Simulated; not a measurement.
# Mg2Rh: a trial structure relaxed

Aim: relax Mg2Rh from this start, fluorite type (Fm-3m, No. 225), and see where it ends.

Computed with an electronic-structure code (DFT PBE, scalar-relativistic, plane waves, PAW, unless a step's input says otherwise).

### Step 1. The structure to begin with

The structure is cubic, space group Fm-3m (No. 225). The conventional cell has a = 5.862 Å, b = 5.862 Å, c = 5.862 Å, α = 90.00°, β = 90.00°, γ = 90.00°. Around Mg (site symmetry -43m) lie 4 Rh at 2.54 Å. Around Rh (site symmetry m-3m) lie 8 Mg at 2.54 Å.

As a file:

```
Mg Rh
1.0
     0.00000    2.93108    2.93108
     2.93108    0.00000    2.93108
     2.93108    2.93108    0.00000
Mg Rh
2 1
Cartesian
  1.4655 1.4655 1.4655
  4.3966 4.3966 4.3966
  0.0000 0.0000 0.0000
```

### Step 2. A first look at the start

Input file input.yaml:

```yaml
crystal:
  lattice:
    - [0.0, 2.9310804716, 2.9310804716]
    - [2.9310804716, 0.0, 2.9310804716]
    - [2.9310804716, 2.9310804716, 0.0]
  atoms:
    - { symbol: Mg, position: [0.25, 0.25, 0.25] }
    - { symbol: Mg, position: [0.75, 0.75, 0.75] }
    - { symbol: Rh, position: [0.0, 0.0, 0.0] }
basis:
  ecutwfc: 420
kpoints:
  mp_grid: { grid: [6, 6, 6] }
hamiltonian:
  xc: pbe
scf:
  occupations: { method: gaussian, width: 0.1 }
  lower_state_search: "off"
output:
  forces: true
  stress: true
  eigenvalues: true
```

Command:

```bash
> dft run input.yaml --threads 1 --pin off --max-ram 2560MiB --backend cpu --events-out ev --progress --plain --runs-dir out
```

Standard output, cut to the lines that bear on the results:

```text
[...]
SCF converged after 6 iterations
Free energy (F): -10250.648363 eV
[...]
E sigma→0 (E₀):  -10250.645608 eV
Entropy (-TS):   -0.005510 eV (-1.837 meV/atom)
Fermi energy:    10.622137 eV
[...]
--- Forces (eV/Å), atoms counted from 1 ---
  atom   1  Mg     0.00000000     0.00000000     0.00000000
  atom   2  Mg    -0.00000000     0.00000000    -0.00000000
  atom   3  Rh    -0.00000000     0.00000000     0.00000000
[...]
--- Stress (GPa, compression-positive) ---
       16.053017       0.000000      -0.000000
       -0.000000      16.053017      -0.000000
        0.000000      -0.000000      16.053017
  P = ⅓ Tr σ = 16.0530 GPa (160.530 kbar)
--- Band table (eV; the first three rows and the last of 16) ---
  k-point 0: bands = ["-66.5525", "-63.9825", "-63.9736", "-34.5469", "-34.5469", "-34.5469", "-30.7583", "-30.7583", "-30.7583", "-30.7155", "-30.7155", "-30.7155", "3.8187", "8.2619", "8.2619", "8.2619", "9.0734", "9.0734", "16.4377", "16.4377", "16.4377", "19.0854", "19.0854"]
[...]
```

Wall time 0.73 s (1 thread of AMD EPYC 9B14 (Zen 4), shared host); peak memory 0.34 GiB.

Read-out: pressure 16.1 GPa, largest force 0.00 eV/Å, gap on this mesh none (metal). With stress or forces this large, a rough relaxation on a coarse mesh goes ahead of the careful one.

### Step 3. Rough relaxation on the coarse mesh

Changes to input.yaml since step 2:

```diff
@@ -22 +22,6 @@
   eigenvalues: true
+relax:
+  adjacent_minimum: "off"
+  f_tol: 0.04
+  max_steps: 70
+  cell: { stress_tol: 0.4 }
```

Command:

```bash
> dft run input.yaml --threads 1 --pin off --max-ram 2560MiB --backend cpu --events-out ev --progress --plain --runs-dir out
```

Standard output:

```text
Warning: RAYON_NUM_THREADS=1 ignored (pool sized by the plan → 1); use --threads N
Engine: dft, x86_64-unknown-linux-gnu
Pseudopotentials: kind: paw
Pseudopotential: Mg, paw, valence charge 10, recommended cutoff 420 eV (normal), Mg.paw
Pseudopotential: Rh, paw, valence charge 17, recommended cutoff 420 eV (normal), Rh.paw
Functional definition: PBE
  parameter kappa = 0.804
  parameter beta = 0.06672455060314922
  exchange = pbe_x(kappa = kappa, mu = beta*pi^2/3)
  correlation = pbe_c(beta = beta)
Crystal: 3 atoms, lattice volume = 50.363 Å³
Basis set: ecut = 420 eV, 941 PW (Γ), exchange–correlation on 60×60×60 points (8 copies of the dense FFT grid, shifted against one another)
Bands: 23, of which v1, the nominal top of the filled ones, is band 19 counted from 1 (18 counted from 0)
Symmetry: 48 space group operations
Space group: Fm-3m (ITA 225), of the structure as read, at distance tolerance 3.7e-5 Å
k-points: 16 of 216
Non-local potential: Mg, projectors of the file, l = 0: 3, l = 1: 2, l = 2: 1
Non-local potential: Rh, projectors of the file, l = 0: 3, l = 1: 2, l = 2: 2, l = 3: 1
PAW form: soft (Blöchl's): semilocal exchange-correlation on the pseudo side does not see the compensation charge
PAW one-centre angular grid: Mg, 110 points (default); XC on 64 Gauss nodes
PAW one-centre angular grid: Rh, 590 points (default); XC on 64 Gauss nodes
Initial density: superposition of atomic densities (neutral atoms: chi_scale 0, normalization atom), corrected by the library's trained network
Initial wavefunctions: pseudopotential atomic-orbital guess
Functional: x = pbe(κ = 0.804, μ = 0.2195149727645171), c = pbe(β = 0.06672455060314922)
SCF iter   1: F=—  HF=-10250.648599 eV  |F-HF|=—  |Δ(HF+E_count)|=         —  Δρ=4.51e-3  dr2=1.16e-2  ethr=1.77e-3  ⟨swp⟩=5.1  Hψ=1452  notcnv=0
preconditioner: auto → none  [insulator: Δε(μ)=0.230 eV  Ē_g=6.952 eV  σ=0.100 eV  W_gap=0.70  n_scr=14 (ndim 8)  ℏωp=18.9 eV  f_vac=0.005  D(μ)=1.11/eV (n_scr^D=8)  ε∞_Penn≈8.4]
SCF iter   2: F=—  HF=-10250.648682 eV  |F-HF|=—  |Δ(HF+E_count)|=   8.26e-5  Δρ=1.43e-3  dr2=5.44e-4  ethr=3.13e-5  ⟨swp⟩=2.0  Hψ=579  notcnv=0
SCF iter   3: F=—  HF=-10250.648383 eV  |F-HF|=—  |Δ(HF+E_count)|=   2.99e-4  Δρ=4.21e-4  dr2=4.71e-5  ethr=1.47e-6  ⟨swp⟩=2.2  Hψ=503  notcnv=0
SCF iter   4: F=—  HF=-10250.648363 eV  |F-HF|=—  |Δ(HF+E_count)|=   1.99e-5  Δρ=4.59e-5  dr2=5.54e-7  ethr=1.27e-7  ⟨swp⟩=2.0  Hψ=448  notcnv=0
iter 5 did not close the SCF: its close was put off for the readings that it lacked (scf_convergence_deferred on its scf_iter line)
SCF iter   5: F=-10250.648363 eV  HF=-10250.648363 eV  |F-HF|=1.19e-8  |Δ(HF+E_count)|=   7.29e-8  Δρ=7.51e-6  dr2=2.12e-8  ethr=1.50e-9  ⟨swp⟩=2.1  Hψ=635  notcnv=0
SCF iter   6: F=-10250.648363 eV  HF=-10250.648363 eV  |F-HF|=1.46e-11  |Δ(HF+E_count)|=  3.89e-10  Δρ=1.21e-6  dr2=3.67e-10  ethr=5.73e-11  ⟨swp⟩=3.1  Hψ=1266  notcnv=0
SCF 1 converged in 6 iterations: F = -10250.648363 eV  dr2 = 3.67e-10
relax step   1: F+E_penalty+E_count = -10250.64836324 eV  Δ(F+E_penalty+E_count) = +0.000e0 eV  max|allowed force component| = 2.313e-18 eV/Å  Δτ_max = 0.0000 Å  P = +16.053 GPa  Ω = 50.363 Å³  (6 SCF iters, dr2 threshold 1.00e-7 eV, accepted)
Crystal: 3 atoms, lattice volume = 57.718 Å³
Basis set: ecut = 420 eV, 1139 PW (Γ), exchange–correlation on 60×60×60 points (8 copies of the dense FFT grid, shifted against one another)
Initial density: handed on by an earlier stage of this run
Initial wavefunctions: those handed on with the density
iter 1 solved again at ethr=4.56e-4 eV; its pass at ethr=3.10e-3 eV (dr2=1.69e-1 eV) is discarded
SCF iter   1: F=—  HF=-10251.072160 eV  |F-HF|=—  |Δ(HF+E_count)|=         —  Δρ=1.37e-2  dr2=1.72e-1  ethr=4.56e-4  ⟨swp⟩=1.0  Hψ=1859  notcnv=0
preconditioner: auto → LDOS  [insulator: Δε(μ)=0.174 eV  Ē_g=6.301 eV  σ=0.100 eV  W_gap=0.67  n_scr=14 (ndim 8)  ℏωp=17.6 eV  f_vac=0.020  D(μ)=1.22/eV (n_scr^D=8)  ε∞_Penn≈8.8  β→1.0]
SCF iter   2: F=—  HF=-10251.076941 eV  |F-HF|=—  |Δ(HF+E_count)|=   4.78e-3  Δρ=1.81e-2  dr2=2.38e-1  ethr=4.56e-4  ⟨swp⟩=2.1  Hψ=679  notcnv=0
SCF iter   3: F=—  HF=-10251.043085 eV  |F-HF|=—  |Δ(HF+E_count)|=   3.39e-2  Δρ=2.93e-3  dr2=5.58e-3  ethr=4.56e-4  ⟨swp⟩=2.0  Hψ=575  notcnv=0  defer=6
SCF iter   4: F=—  HF=-10251.042526 eV  |F-HF|=—  |Δ(HF+E_count)|=   5.59e-4  Δρ=1.75e-4  dr2=2.01e-5  ethr=1.51e-5  ⟨swp⟩=2.0  Hψ=433  notcnv=0  defer=6
SCF iter   5: F=—  HF=-10251.042533 eV  |F-HF|=—  |Δ(HF+E_count)|=   6.25e-6  Δρ=4.67e-5  dr2=7.93e-7  ethr=5.42e-8  ⟨swp⟩=2.0  Hψ=657  notcnv=0  defer=6
SCF iter   6: F=-10251.042532 eV  HF=-10251.042532 eV  |F-HF|=2.37e-8  |Δ(HF+E_count)|=   3.43e-7  Δρ=9.62e-6  dr2=5.59e-8  ethr=8.11e-10  ⟨swp⟩=6.2  Hψ=1507  notcnv=0
SCF 2 converged in 6 iterations: F = -10251.042532 eV  dr2 = 5.59e-8
relax step   2: F+E_penalty+E_count = -10251.04253214 eV  Δ(F+E_penalty+E_count) = -3.942e-1 eV  max|allowed force component| = 4.857e-17 eV/Å  Δτ_max = 0.0000 Å  P = +2.595 GPa  Ω = 57.718 Å³  energy of the carried Pulay correction = -1.275e-3 eV  (6 SCF iters, dr2 threshold 3.00e-7 eV, accepted)
Crystal: 3 atoms, lattice volume = 59.389 Å³
Basis set: ecut = 420 eV, 1211 PW (Γ), exchange–correlation on 60×60×60 points (8 copies of the dense FFT grid, shifted against one another)
iter 1 solved again at ethr=2.37e-5 eV; its pass at ethr=3.10e-3 eV (dr2=8.79e-3 eV) is discarded
SCF iter   1: F=—  HF=-10251.059850 eV  |F-HF|=—  |Δ(HF+E_count)|=         —  Δρ=3.05e-3  dr2=8.87e-3  ethr=2.37e-5  ⟨swp⟩=1.0  Hψ=1813  notcnv=0
preconditioner: auto → LDOS  [insulator: Δε(μ)=0.168 eV  Ē_g=6.072 eV  σ=0.100 eV  W_gap=0.66  n_scr=14 (ndim 8)  ℏωp=17.4 eV  f_vac=0.018  D(μ)=1.22/eV (n_scr^D=8)  ε∞_Penn≈9.2  β→1.0]
SCF iter   2: F=—  HF=-10251.060138 eV  |F-HF|=—  |Δ(HF+E_count)|=   2.88e-4  Δρ=4.03e-3  dr2=1.23e-2  ethr=2.37e-5  ⟨swp⟩=2.0  Hψ=576  notcnv=0
SCF iter   3: F=—  HF=-10251.058404 eV  |F-HF|=—  |Δ(HF+E_count)|=   1.73e-3  Δρ=7.57e-4  dr2=4.15e-4  ethr=2.37e-5  ⟨swp⟩=2.0  Hψ=431  notcnv=0
SCF iter   4: F=—  HF=-10251.058365 eV  |F-HF|=—  |Δ(HF+E_count)|=   3.94e-5  Δρ=3.40e-5  dr2=8.11e-7  ethr=1.12e-6  ⟨swp⟩=2.0  Hψ=449  notcnv=0
SCF iter   5: F=—  HF=-10251.058361 eV  |F-HF|=—  |Δ(HF+E_count)|=   4.20e-6  Δρ=5.75e-6  dr2=1.40e-8  ethr=8.11e-10  ⟨swp⟩=5.5  Hψ=1560  notcnv=0
SCF iter   6: F=-10251.058361 eV  HF=-10251.058361 eV  |F-HF|=1.64e-9  |Δ(HF+E_count)|=   1.22e-9  Δρ=1.75e-6  dr2=1.38e-9  ethr=3.78e-11  ⟨swp⟩=2.0  Hψ=1294  notcnv=0
SCF 3 converged in 6 iterations: F = -10251.058361 eV  dr2 = 1.38e-9
relax step   3: F+E_penalty+E_count = -10251.05836059 eV  Δ(F+E_penalty+E_count) = -1.583e-2 eV  max|allowed force component| = 5.782e-17 eV/Å  Δτ_max = 0.0000 Å  P = +0.539 GPa  Ω = 59.389 Å³  energy of the carried Pulay correction = -1.540e-3 eV  (6 SCF iters, dr2 threshold 3.00e-7 eV, accepted)
Crystal: 3 atoms, lattice volume = 59.872 Å³
iter 1 solved again at ethr=1.67e-6 eV; its pass at ethr=3.10e-3 eV (dr2=6.16e-4 eV) is discarded
SCF iter   1: F=—  HF=-10251.059205 eV  |F-HF|=—  |Δ(HF+E_count)|=         —  Δρ=8.74e-4  dr2=7.38e-4  ethr=1.67e-6  ⟨swp⟩=2.0  Hψ=1743  notcnv=0
preconditioner: auto → LDOS  [insulator: Δε(μ)=0.166 eV  Ē_g=6.015 eV  σ=0.100 eV  W_gap=0.66  n_scr=14 (ndim 8)  ℏωp=17.3 eV  f_vac=0.016  D(μ)=1.22/eV (n_scr^D=8)  ε∞_Penn≈9.3  β→1.0]
SCF iter   2: F=—  HF=-10251.059218 eV  |F-HF|=—  |Δ(HF+E_count)|=   1.30e-5  Δρ=1.09e-3  dr2=9.14e-4  ethr=1.67e-6  ⟨swp⟩=2.1  Hψ=622  notcnv=0
SCF iter   3: F=—  HF=-10251.059086 eV  |F-HF|=—  |Δ(HF+E_count)|=   1.32e-4  Δρ=1.59e-4  dr2=1.82e-5  ethr=1.67e-6  ⟨swp⟩=2.0  Hψ=434  notcnv=0
SCF iter   4: F=—  HF=-10251.059083 eV  |F-HF|=—  |Δ(HF+E_count)|=   2.60e-6  Δρ=9.79e-6  dr2=7.16e-8  ethr=8.11e-10  ⟨swp⟩=3.8  Hψ=1512  notcnv=0
SCF iter   5: F=-10251.059083 eV  HF=-10251.059083 eV  |F-HF|=1.66e-10  |Δ(HF+E_count)|=   1.30e-8  Δρ=1.12e-6  dr2=5.91e-10  ethr=1.93e-10  ⟨swp⟩=2.0  Hψ=1157  notcnv=0
SCF 4 converged in 5 iterations: F = -10251.059083 eV  dr2 = 5.91e-10
relax step   4: F+E_penalty+E_count = -10251.05908294 eV  Δ(F+E_penalty+E_count) = -7.223e-4 eV  max|allowed force component| = 5.011e-17 eV/Å  Δτ_max = 0.0000 Å  P = -0.007 GPa  Ω = 59.872 Å³  energy of the carried Pulay correction = -1.616e-3 eV  (5 SCF iters, dr2 threshold 3.00e-7 eV, accepted)
Initial wavefunctions: pseudopotential atomic-orbital guess (no wavefunctions were taken with the density)
iter 1 solved again at ethr=2.18e-7 eV; its pass at ethr=3.10e-3 eV (dr2=8.08e-5 eV) is discarded
SCF iter   1: F=—  HF=-10251.054888 eV  |F-HF|=—  |Δ(HF+E_count)|=         —  Δρ=1.27e-3  dr2=3.24e-5  ethr=2.18e-7  ⟨swp⟩=3.0  Hψ=2352  notcnv=0
preconditioner: auto → LDOS  [insulator: Δε(μ)=0.166 eV  Ē_g=6.009 eV  σ=0.100 eV  W_gap=0.66  n_scr=14 (ndim 8)  ℏωp=17.3 eV  f_vac=0.013  D(μ)=1.22/eV (n_scr^D=8)  ε∞_Penn≈9.3  β→1.0]
SCF iter   2: F=—  HF=-10251.061333 eV  |F-HF|=—  |Δ(HF+E_count)|=   6.44e-3  Δρ=1.48e-4  dr2=2.23e-5  ethr=8.76e-8  ⟨swp⟩=2.0  Hψ=471  notcnv=0
SCF iter   3: F=—  HF=-10251.061326 eV  |F-HF|=—  |Δ(HF+E_count)|=   6.60e-6  Δρ=7.49e-5  dr2=2.59e-6  ethr=6.03e-8  ⟨swp⟩=2.0  Hψ=448  notcnv=0
SCF iter   4: F=—  HF=-10251.061328 eV  |F-HF|=—  |Δ(HF+E_count)|=   1.53e-6  Δρ=1.08e-5  dr2=8.35e-8  ethr=6.99e-9  ⟨swp⟩=2.0  Hψ=593  notcnv=0
SCF iter   5: F=—  HF=-10251.061328 eV  |F-HF|=—  |Δ(HF+E_count)|=   1.50e-7  Δρ=2.89e-6  dr2=7.14e-9  ethr=2.26e-10  ⟨swp⟩=2.0  Hψ=459  notcnv=0
SCF iter   6: F=-10251.061328 eV  HF=-10251.061328 eV  |F-HF|=5.28e-11  |Δ(HF+E_count)|=   3.16e-9  Δρ=4.94e-7  dr2=2.15e-10  ethr=5.19e-12  ⟨swp⟩=4.0  Hψ=1126  notcnv=0
SCF 5 converged in 6 iterations: F = -10251.061328 eV  dr2 = 2.15e-10
relax step   5: F+E_penalty+E_count = -10251.06132802 eV  Δ(F+E_penalty+E_count) = -2.245e-3 eV  max|allowed force component| = 5.320e-17 eV/Å  Δτ_max = 0.0000 Å  P = +0.056 GPa  Ω = 59.872 Å³  stress off target by 5.57e-2 GPa  SCF on the basis re-selected at this cell (its energy is not comparable with the rows above)  (6 SCF iters)
basis re-selected at this cell: Δ(F+E_penalty+E_count) = -2.245e-3 eV, ΔP = +0.063 GPa vs the last step (what re-selecting the basis moved, of the pressure what is left beyond the Pulay correction that the steps carried, after the strain that the cell walked since its last selection, with what the two solves' SCF thresholds leave and, on support functions, any second-order correction that the steps lacked; it is no measure of the basis error at this ecutwfc). This SCF's stress stands 5.57e-2 GPa from its target on what of the cell is left free (relax.cell.stress_tol is 4.00e-1 GPa) and its largest allowed force component is 5.32e-17 eV/Å (relax.f_tol is 4.00e-2 eV/Å): within both
SCF converged after 6 iterations
Free energy (F): -10251.061328 eV
Harris-Foulkes:  -10251.061328 eV  (|F-HF|=5.28e-11)
Internal energy: -10251.055236 eV  (E = F + TS)
E sigma→0 (E₀):  -10251.058282 eV
Entropy (-TS):   -0.006092 eV (-2.031 meV/atom)
Fermi energy:    8.352180 eV
--- Per-component energies (eV) ---
  E_band       = -937.273128
  E_kinetic    = 728.377969
  E_local      = -5651.732485  (includes V_loc(G=0)·N_el)
  E_nonlocal   = 550.284811
  E_hartree    = 2059.434070
  E_xc         = -279.526165
  E_vxc        = -352.813568  (∫ρ·V_xc dr)
  E_paw        = -4173.653451  (= ΣΔE_a)
  E_vpaw       = -330.259069  (= ΣTr[D̂ρ^β])
  E_aug_tail   = 0.000874  (compensation charges beyond the density's cutoff)
  E_ewald      = -3484.240858
  E_smearing   = -0.006092  (= −TS)
  E_closure    = -0.000000  (closes the sum)
  Σ components = -10251.061328   (vs F -10251.061328, Δ=0.00e0)
--- Forces (eV/Å), atoms counted from 1 ---
  atom   1  Mg     0.00000000     0.00000000     0.00000000
  atom   2  Mg    -0.00000000    -0.00000000    -0.00000000
  atom   3  Rh     0.00000000     0.00000000    -0.00000000
  max |Σ_I F_I| component: 2.89e-19 eV/Å
--- Stress (GPa, compression-positive) ---
        0.055731       0.000000       0.000000
        0.000000       0.055731      -0.000000
        0.000000       0.000000       0.055731
  P = ⅓ Tr σ = 0.0557 GPa (0.557 kbar)
--- Band table (eV; the first three rows and the last of 16) ---
  k-point 0: bands = ["-68.6268", "-66.5080", "-66.5040", "-36.5870", "-36.5870", "-36.5870", "-33.2736", "-33.2736", "-33.2736", "-33.2523", "-33.2523", "-33.2523", "2.2856", "6.4719", "6.4719", "6.4719", "7.2112", "7.2112", "13.7747", "13.7747", "13.7747", "15.6583", "15.6583"]
  k-point 1: bands = ["-68.6267", "-66.5078", "-66.5043", "-36.5873", "-36.5872", "-36.5872", "-33.2721", "-33.2721", "-33.2716", "-33.2546", "-33.2536", "-33.2536", "2.6274", "6.3646", "6.5478", "6.5478", "7.1930", "7.1930", "11.4444", "13.2888", "13.2888", "15.4689", "16.1994"]
  k-point 2: bands = ["-68.6265", "-66.5071", "-66.5051", "-36.5880", "-36.5877", "-36.5877", "-33.2682", "-33.2682", "-33.2673", "-33.2594", "-33.2572", "-33.2572", "3.5845", "6.0925", "6.6247", "6.6247", "7.2763", "7.2763", "8.8064", "12.4846", "12.4846", "14.9637", "15.3357"]
  k-point 15: bands = ["-68.6264", "-66.5066", "-66.5058", "-36.5891", "-36.5886", "-36.5876", "-33.2773", "-33.2728", "-33.2671", "-33.2573", "-33.2519", "-33.2509", "5.8524", "5.9029", "6.0647", "6.9839", "7.2856", "7.7380", "7.8589", "8.9709", "9.6887", "14.5065", "14.9239"]
--- Relaxed structure (4 steps of the walk, 4 accepted, 1 SCFs on fresh bases) ---
  F+E_penalty+E_count = -10251.06132802 eV   max|allowed force component| = 5.320e-17 eV/Å   (the final SCF, on the basis selected at the relaxed cell)
  cell:  # Å, volume = 59.8725 Å³
    - [2.827931485040565e-33, 3.105029821177235, 3.105029821177235]
    - [3.105029821177235, 1.4012272412111596e-34, 3.105029821177235]
    - [3.105029821177235, 3.105029821177235, 2.4203017156254057e-34]
  atoms:
    - { symbol: Mg, position: [0.25, 0.25, 0.25] }
    - { symbol: Mg, position: [0.7500000000000001, 0.7500000000000001, 0.7500000000000001] }
    - { symbol: Rh, position: [9.24720006254142e-35, -2.526332205212742e-34, -1.9308610030358265e-34] }
```

Wall time 3.6 s (1 thread of AMD EPYC 9B14 (Zen 4), shared host); peak memory 0.37 GiB.

Relaxation path:

| step | energy from step 1 (eV/cell) | largest force component (eV/Å) | pressure (GPa) | volume (Å³) |
| --- | --- | --- | --- | --- |
| 1 | 0.0000 | 0.0000 | 16.05 | 50.36 |
| 2 | -0.3942 | 0.0000 | 2.59 | 57.72 |
| 3 | -0.4100 | 0.0000 | 0.54 | 59.39 |
| 4 | -0.4107 | 0.0000 | -0.01 | 59.87 |
| 5 | -0.4130 | 0.0000 | 0.06 | 59.87 |

Step 1 is the start. Step 5 repeats the geometry before it on a plane-wave basis chosen anew for that cell, so its energy need not be comparable with the rows above.

Lengths and angles in the start's conventional setting:

|  | before | after | change |
| --- | --- | --- | --- |
| a (Å) | 5.862 | 6.210 | +5.9 % |
| b (Å) | 5.862 | 6.210 | +5.9 % |
| c (Å) | 5.862 | 6.210 | +5.9 % |
| volume (Å³/atom) | 16.79 | 19.96 | +18.9 % |
| shortest distance (Å) | 2.538 | 2.689 | +5.9 % |
| space group (0.01 Å) | Fm-3m | Fm-3m | same |

The run keeps the 48 symmetry operations of the start, so it could not have lowered the symmetry.

[end of part 1 of 2]
